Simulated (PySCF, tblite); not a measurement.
**C₅H₇B₂BrO₂: geometry, infrared bands and NMR shifts**

Aim: predict the infrared bands and NMR shifts of C₅H₇B₂BrO₂ (`CB(OBBr)c1ccco1`).

Programs: tblite 0.8.0 and PySCF 2.14.0, with density-fitted response routines of our own. Each step states its level of theory. These are calculated values for one molecule in the gas phase, unless marked as measured. Atoms are numbered from 0 throughout.

**1. Starting geometry**

17 atoms, charge 0, multiplicity 1; geometry from: force field or distance geometry start.

Bonds of the start (Å): C0–B1 1.60, B1–O2 1.48, O2–B3 1.47, B3–Br4 1.99, B1–C5 1.56, C5–C6 1.38, C6–C7 1.37, C7–C8 1.39, C8–O9 1.31, O9–C5 1.31, C0–H10 1.10, C0–H11 1.11, C0–H12 1.12, B3–H13 1.19, C6–H14 1.09, C7–H15 1.09, C8–H16 1.08.

**2. Geometry optimisation with GFN2-xTB**

What the job is given:

```
{"job": {"kind": "relax", "xc": "GFN2-xTB", "basis": "xTB"}, "charge": 0, "multiplicity": 1}
C      1.367600    -1.944500     0.185300
B      0.766400    -0.495000     0.508700
O      1.507800     0.392700     1.428000
B      2.403700     1.189700     0.573600
Br     1.863100     2.994200    -0.064100
C     -0.648200    -0.096800    -0.027300
C     -1.325500     1.069400     0.268200
C     -2.507700     0.993800    -0.418400
C     -2.478900    -0.216800    -1.097100
O     -1.361400    -0.838200    -0.836000
H      2.329400    -2.082200     0.698900
H      1.503900    -2.040100    -0.907500
H      0.643900    -2.719800     0.541600
H      3.508300     0.796600     0.379300
H     -1.007100     1.880900     0.920100
H     -3.312000     1.723200    -0.422000
H     -3.260300    -0.595100    -1.741200
```

Command:

```bash
OMP_NUM_THREADS=1 python probes_run.py task.json out
```

One launch serves the whole session: the jobs run in the order shown.

Standard output:

```text
step      E/eV     max force
  0    -789.71125    4.485
  1    -790.27440    3.028
  2    -790.50421    2.334
  3    -790.61144    0.917
  4    -790.67332    0.683
  5    -790.69234    0.522
  6    -790.72199    0.489
  7    -790.74365    0.523
  8    -790.76493    0.430
  9    -790.78303    0.365
 10    -790.80354    0.457
 11    -790.82815    0.492
 12    -790.85530    0.446
 13    -790.88095    0.356
 14    -790.90063    0.399
 15    -790.91602    0.436
 16    -790.92894    0.333
 17    -790.93896    0.292
 18    -790.94697    0.181
 19    -790.95270    0.192
 20    -790.95765    0.205
 21    -790.96407    0.214
 22    -790.97200    0.252
 23    -790.97992    0.215
 24    -790.98716    0.278
 25    -790.99438    0.198
 26    -791.00093    0.196
 27    -791.00686    0.150
 28    -791.01162    0.166
 29    -791.01732    0.185
 30    -791.02595    0.277
 31    -791.03835    0.403
 32    -791.05235    0.413
 33    -791.06626    0.403
 34    -791.07658    0.672
 35    -791.09488    0.319
 36    -791.12053    0.336
 37    -791.14763    0.326
 38    -791.15971    0.277
 39    -791.16924    0.243
 40    -791.17525    0.156
 41    -791.17930    0.290
 42    -791.18358    0.203
 43    -791.18706    0.160
 44    -791.19447    0.181
 45    -791.20076    0.231
 46    -791.20935    0.325
 47    -791.21861    0.395
 48    -791.23189    0.464
 49    -791.25043    0.430
 50    -791.27139    0.374
 51    -791.28735    0.322
 52    -791.30042    0.288
 53    -791.31343    0.360
 54    -791.32919    0.381
 55    -791.34374    0.468
 56    -791.35823    0.320
 57    -791.37008    0.285
 58    -791.37763    0.198
 59    -791.38360    0.237
 60    -791.39096    0.197
 61    -791.39964    0.187
 62    -791.40472    0.165
 63    -791.40985    0.136
 64    -791.41307    0.120
 65    -791.41483    0.119
 66    -791.41658    0.105
 67    -791.41879    0.116
 68    -791.42127    0.122
 69    -791.42403    0.112
 70    -791.42733    0.142
 71    -791.43095    0.148
 72    -791.43448    0.122
 73    -791.43712    0.101
 74    -791.43855    0.101
 75    -791.43949    0.076
 76    -791.44042    0.063
 77    -791.44146    0.058
 78    -791.44208    0.082
 79    -791.44295    0.088
 80    -791.44370    0.081
 81    -791.44479    0.096
 82    -791.44655    0.116
 83    -791.44951    0.152
 84    -791.45284    0.153
 85    -791.45512    0.108
 86    -791.45623    0.126
 87    -791.45692    0.183
 88    -791.45826    0.097
 89    -791.45939    0.062
 90    -791.46048    0.064
 91    -791.46135    0.065
 92    -791.46198    0.058
 93    -791.46241    0.055
 94    -791.46274    0.045
 95    -791.46302    0.043
 96    -791.46326    0.040
 97    -791.46350    0.032
 98    -791.46375    0.036
 99    -791.46401    0.037
100    -791.46431    0.044
101    -791.46463    0.048
102    -791.46494    0.042
103    -791.46518    0.037
104    -791.46536    0.031
105    -791.46552    0.031
106    -791.46573    0.031
107    -791.46609    0.038
108    -791.46670    0.070
109    -791.46762    0.092
110    -791.46863    0.086
111    -791.46949    0.071
112    -791.47016    0.055
113    -791.47076    0.066
114    -791.47131    0.066
115    -791.47171    0.046
116    -791.47190    0.050
117    -791.47198    0.015
118    -791.47203    0.024
119    -791.47208    0.020
120    -791.47211    0.010
121    -791.47214    0.010
```

The steps of the relaxation: (not every step is listed)

```csv
step,energy from step 0 (eV),largest force (eV/Å)
0,0.0000,4.4854
1,-0.5632,3.0276
2,-0.7930,2.3341
3,-0.9002,0.9175
4,-0.9621,0.6830
5,-0.9811,0.5219
6,-1.0107,0.4894
7,-1.0324,0.5229
8,-1.0537,0.4305
18,-1.2357,0.1807
28,-1.3004,0.1658
38,-1.4485,0.2765
48,-1.5206,0.4644
58,-1.6664,0.1979
68,-1.7100,0.1224
78,-1.7308,0.0820
88,-1.7470,0.0970
98,-1.7525,0.0357
108,-1.7554,0.0699
116,-1.7607,0.0502
117,-1.7607,0.0152
118,-1.7608,0.0238
119,-1.7608,0.0203
120,-1.7609,0.0101
121,-1.7609,0.0098
```

Distances of close pairs at the start and the end, largest changes first:

```csv
bond,before (Å),after (Å),change (Å)
O2–B3,1.472,1.288,-0.184
B1–O2,1.477,1.326,-0.152
B3–Br4,1.989,1.904,-0.085
C5–O9,1.309,1.361,+0.052
C6–C7,1.369,1.408,+0.039
C0–H12,1.119,1.087,-0.032
C8–O9,1.305,1.333,+0.028
C7–C8,1.388,1.365,-0.024
```

The next job starts from the end point, and lists it.

**3. Vibrational analysis with GFN2-xTB**

What the job is given:

```
{"job": {"kind": "ir", "xc": "GFN2-xTB", "basis": "xTB"}, "charge": 0, "multiplicity": 1}
C      1.323639    -1.953459    -0.097296
B      0.818654    -0.472626     0.179629
O      1.651893     0.448436     0.643109
B      2.486806     1.386036     0.931312
Br     3.315640     2.350689    -0.485534
C     -0.654825    -0.060451    -0.085681
C     -1.292810     1.157552     0.027695
C     -2.633612     0.961773    -0.353934
C     -2.731269    -0.360868    -0.675453
O     -1.560707    -0.978491    -0.519193
H      2.282430    -2.167337     0.368940
H      1.440658    -2.110601    -1.168514
H      0.602915    -2.691574     0.243944
H      2.764572     1.680224     2.036867
H     -0.846818     2.078503     0.347143
H     -3.413551     1.694515    -0.387291
H     -3.560612    -0.950290    -1.015653
```

Standard output:

```text
mode    cm-1     km/mol
  1      29.9      2.32
  2      36.6      0.61
  3      38.3      1.74
  4      71.8      0.50
  5     108.3      3.93
  6     145.7      1.04
  7     167.6      3.88
  8     275.8      1.38
  9     317.4      2.55
 10     406.7     16.60
 11     432.2     13.54
 12     539.4     20.04
 13     588.2      3.52
 14     627.3     24.24
 15     643.0      0.86
 16     718.6     87.11
 17     785.0     10.44
 18     817.8     19.78
 19     828.6      6.66
 20     854.3     21.09
 21     858.9     45.40
 22     860.7      2.46
 23     898.1     12.59
 24    1022.9     30.34
 25    1050.2     47.88
 26    1052.7    189.03
 27    1112.3     26.46
 28    1129.7     25.68
 29    1171.4     41.61
 30    1224.1     20.36
 31    1246.4    144.04
 32    1375.7     19.08
 33    1383.7     36.88
 34    1415.3    183.28
 35    1480.3      3.83
 36    1483.2     31.94
 37    1542.5    147.59
 38    1553.9    714.45
 39    2572.5    120.39
 40    3017.5     15.74
 41    3039.3     32.67
 42    3048.6     12.42
 43    3160.9      2.95
 44    3170.1     21.58
 45    3187.9     18.14
```

Hardware: 1 thread of Arm Neoverse V2, shared host.

The strongest bands and the atoms that carry them (share of the mass-weighted mode):

```csv
cm⁻¹,km/mol,atoms
719,87.1,"H13 66 %, B3 31 %"
1050,47.9,"H15 57 %, H14 21 %"
1053,189.0,"H13 72 %, B1 14 %"
1246,144.0,"C5 40 %, B1 25 %"
1415,183.3,"C5 37 %, C8 25 %, C7 14 %, C6 13 %"
1542,147.6,"C8 24 %, C7 23 %, C6 18 %, C5 17 %"
1554,714.5,"O2 50 %, B3 24 %, B1 12 %"
2572,120.4,H13 92 %
```

**4. Shielding tensors: PBE0/pcSseg-1**

Settings changed since step 3:

```diff
@@ -1,2 +1,2 @@
-{"job": {"kind": "ir", "xc": "GFN2-xTB", "basis": "xTB"}, "charge": 0, "multiplicity": 1}
+{"job": {"kind": "nmr", "xc": "PBE0", "basis": "pcSseg-1"}, "charge": 0, "multiplicity": 1}
 C      1.323639    -1.953459    -0.097296
```

With the program's defaults for keys left out, this is: GIAO PBE0/pcSseg-1 NMR shielding, non-relativistic, gas phase.

Standard output:

```text
coarse grid: 71256 points
cycle   1  E = -2967.9795067211  dE =  6.021e-01  |g| = 9.989e-01  |ddm| = 3.873e+00
cycle   2  E = -2967.8521192488  dE =  1.274e-01  |g| = 1.169e+00  |ddm| = 1.124e+00
cycle   3  E = -2968.0785029724  dE = -2.264e-01  |g| = 2.961e-01  |ddm| = 8.158e-01
cycle   4  E = -2968.0933512123  dE = -1.485e-02  |g| = 7.849e-02  |ddm| = 2.162e-01
cycle   5  E = -2968.0946836638  dE = -1.332e-03  |g| = 2.691e-02  |ddm| = 7.994e-02
cycle   6  E = -2968.0948399457  dE = -1.563e-04  |g| = 9.983e-03  |ddm| = 2.869e-02
cycle   7  E = -2968.0948618944  dE = -2.195e-05  |g| = 2.492e-03  |ddm| = 8.780e-03
cycle   8  E = -2968.0948627765  dE = -8.821e-07  |g| = 8.641e-04  |ddm| = 1.805e-03
final grid: 151552 points
cycle   9  E = -2968.0948448465  dE =  1.843e-07  |g| = 1.393e-03  |ddm| = 2.125e-03
cycle  10  E = -2968.0948441066  dE =  7.400e-07  |g| = 2.413e-03  |ddm| = 2.330e-03
cycle  11  E = -2968.0948452088  dE = -1.102e-06  |g| = 1.961e-04  |ddm| = 1.541e-03
cycle  12  E = -2968.0948452181  dE = -9.331e-09  |g| = 2.667e-05  |ddm| = 1.777e-04
cycle  13  E = -2968.0948452183  dE = -1.801e-10  |g| = 6.368e-06  |ddm| = 2.739e-05
converged SCF energy = -2968.0948452183

GIAO shielding tensors (ppm)
atom      isotropic    diamagn.    paramagn.     s11        s22        s33       span
  0 C      181.385     252.901     -71.516    170.733    178.982    194.441     23.708
  1 B       63.558     194.716    -131.159     16.007     74.415    100.251     84.244
  2 O       51.683     389.254    -337.571    -43.368     69.960    128.457    171.825
  3 B       65.594     193.841    -128.246     35.569     61.078    100.136     64.567
  4 Br    2275.836    3125.324    -849.488   1719.361   2394.784   2713.364    994.003
  5 C       23.229     257.370    -234.142    -53.715     19.605    103.796    157.511
  6 C       55.431     254.362    -198.930    -40.415     43.205    163.504    203.919
  7 C       68.776     258.523    -189.747    -18.540     62.810    162.058    180.598
  8 C       31.986     251.075    -219.089    -48.527     37.419    107.065    155.592
  9 O       14.888     398.451    -383.564   -146.509    -73.279    264.451    410.959
 10 H       31.222      29.163       2.059     26.478     30.138     37.048     10.571
 11 H       30.713      30.118       0.595     27.477     28.417     36.244      8.767
 12 H       30.386      30.703      -0.317     25.477     29.397     36.284     10.808
 13 H       25.650      28.432      -2.782     22.364     23.865     30.720      8.356
 14 H       24.255      33.582      -9.327     21.494     23.165     28.106      6.612
 15 H       24.882      31.300      -6.418     22.779     25.708     26.160      3.380
 16 H       23.861      29.324      -5.464     20.816     25.058     25.708      4.892
```

Wall time 59 s (1 thread of Arm Neoverse V2, shared host); peak memory 1.1 GiB.

Shifts follow as δ = σ(reference) − σ, with reference shieldings (ppm) from runs at the same level and on the same kind of geometry: ¹H TMS 31.72, ¹³C TMS 186.9, ¹⁷O H2O 336.1, ¹¹B BF3·OEt2 100.1, ⁷⁹Br HBr 2622. The references are single molecules in the gas phase, so shifts against H2O, NH3, PH3, H3PO4 or CFCl3 are not on the usual liquid scales and can be off by tens of ppm. Atoms listed in one row are averaged.

```csv
atoms,environment,σ (ppm),δ (ppm),δ scaled to CDCl3
C5,substituted aromatic carbon next to the ring oxygen,23.2,163.7,157.9
C8,aromatic CH next to the ring oxygen,32.0,154.9,149.3
C6,aromatic CH,55.4,131.5,126.4
C7,aromatic CH,68.8,118.1,113.4
C0,methyl carbon bonded to B,181.4,5.5,3.5
H16,hydrogen on an aromatic CH next to the ring oxygen,23.86,7.86,7.51
H14,hydrogen on an aromatic CH,24.25,7.46,7.14
H15,hydrogen on an aromatic CH,24.88,6.83,6.55
H13,"hydrogen on a boron bonded to Br, O",25.65,6.07,–
"H10, H11, H12",hydrogen on a methyl carbon bonded to B,30.77,0.94,0.99
B1,"boron bonded to 2 C, O",63.6,36.5,–
B3,"boron bonded to Br, O, H",65.6,34.5,–
O9,aromatic ring oxygen,14.9,321.2,–
O2,oxygen bonded to 2 B,51.7,284.4,–
Br4,bromine bonded to B,2276,346,–
```

The scaled column applies a straight-line fit of computed shieldings to shifts measured in CDCl3, with any fitted terms for Cl, Br or S neighbours (root-mean-square error 0.16 ppm for H, 1.9 ppm for C).

The run also stored atomic charges by several schemes (e):

```csv
atoms,Mulliken,IAO,Hirshfeld,ESP fit
C0,-0.53,-0.59,-0.20,-0.59
B1,0.56,0.39,0.22,0.44
O2,-0.34,-0.32,-0.16,-0.16
B3,0.34,0.16,0.18,0.11
Br4,-0.26,-0.06,-0.09,-0.13
C5,0.00,0.00,-0.03,0.01
C6,-0.13,-0.17,-0.07,-0.30
C7,-0.16,-0.23,-0.09,-0.17
C8,0.18,0.03,0.02,-0.06
O9,-0.38,-0.22,-0.05,-0.11
```

Mayer bond orders: C0–B1 1.04, B1–O2 1.07, O2–B3 1.25, B3–Br4 1.09, B1–C5 0.98, C5–C6 1.52, C6–C7 1.31, C7–C8 1.55, C8–O9 1.13, O9–C5 0.98.

Ring of atoms C5, C6, C7, C8, O9: NICS(0) -11.4, NICS(1) -10.7, NICS(1)zz -27.2 ppm (means of both faces).

The fields below are evaluated on a grid from the run's orbitals.

Frontier orbitals at PBE0/pcSseg-1, with the share of their density that lies nearest to each atom:

```csv
orbital,energy (eV),lies on
HOMO,-7.02,"C5, C8 about 30 % each; C6, C7 about 11 % each"
LUMO,-1.25,"B1 30 %; C5, C6, C8 about 13 % each; O9 9 %"
```

ELF in a plane through or near 13 of the atoms.

Ten even steps from ' ' (0.00) to '@' (1.00):
```
                                                        
                                                        
                                                        
                                                        
                            %%@@%%::      ::..          
            ..----::..    ::@@@@@@++  ..%%@@@@**        
          ..----....--..  ..@@@@@@**==**@@@@@@@@..      
          ..--  ##++%%**..  ==**++::%%::%%@@@@##        
          ..::::==##**##::  ==##::==%%++--**==          
              --##**==%%--**==--##::::%%%%==            
              ..--++**::**##++  **++++--..**##==        
                  ..**++..==++==##::##==##@@@@@@**      
              --++++##@@@@==  ::%%**##::##@@@@@@**      
            **@@@@@@::**++==  ..##%%##  ..%%@@##..      
            **@@@@@@++++@@%%::  ..--::                  
            ..++##==--**%%@@==                          
                      ::====..                          
                                                        
                                                        
                                                        
```
The map spans 12.6 Å across and 10.4 Å up, centred on the molecule. Atoms in the plane (x, y in Å): C0 (-1.3, -2.0), B1 (-0.8, -0.5), O2 (-1.7, 0.5), B3 (-2.6, 1.5), C5 (0.7, -0.1), C6 (1.3, 1.2), C7 (2.7, 1.0), C8 (2.8, -0.4), O9 (1.6, -1.0), H10 (-2.3, -2.1), H14 (0.8, 2.1), H15 (3.4, 1.7), H16 (3.7, -1.0).

On the surface of density 0.002 e/bohr³ the electrostatic potential runs from -0.65 V near O9 to 1.25 V near H16.

**5. Results**

| quantity | value |
| --- | --- |
| strongest single infrared mode (GFN2-xTB) | 1554 cm⁻¹, 714 km/mol |
| zero-point energy (GFN2-xTB) | 73.6 kcal/mol |
| ¹³C shifts against TMS (PBE0/pcSseg-1) | 163.7, 154.9, 131.5, 118.1, 5.5 ppm |
| ¹H shifts against TMS (PBE0/pcSseg-1, means over atoms taken as alike) | 7.86, 7.46, 6.83, 6.07, 0.94 ppm |
| ¹¹B shifts against BF3·OEt2 (PBE0/pcSseg-1) | 36.5, 34.5 ppm |
| ¹⁷O shifts against H2O (PBE0/pcSseg-1) | 321.2, 284.4 ppm |
| ⁷⁹Br shifts against HBr (PBE0/pcSseg-1) | 346 ppm |
| surface potential, least and greatest | -0.65 V and 1.25 V |

In words: The optimisation took 121 steps and gained 1.761 eV; among the close pairs (by a distance rule), O2–B3 changed most, from 1.472 to 1.288 Å. No mode is imaginary among the 45: a minimum at this level. The strongest single mode, at 1554 cm⁻¹, moves mainly O2 and B3. GFN2-xTB is a fitted tight-binding method: band positions and strengths are rough. Its intensities can rank the bands wrongly. At PBE0/pcSseg-1: The widest tensor belongs to Br4: span 994 ppm, with a paramagnetic part of -849 ppm. NICS(1)zz of -27 ppm above the planar ring from C5 marks a diatropic (aromatic) ring current. At PBE0/pcSseg-1, counted by nearest atom on the grid, the HOMO lies on C5, C8 about 30 % each; C6, C7 about 11 % each, the LUMO on B1 30 %; C5, C6, C8 about 13 % each. Spin-orbit coupling is left out, which matters for shieldings and couplings at and beside the heavy atoms.
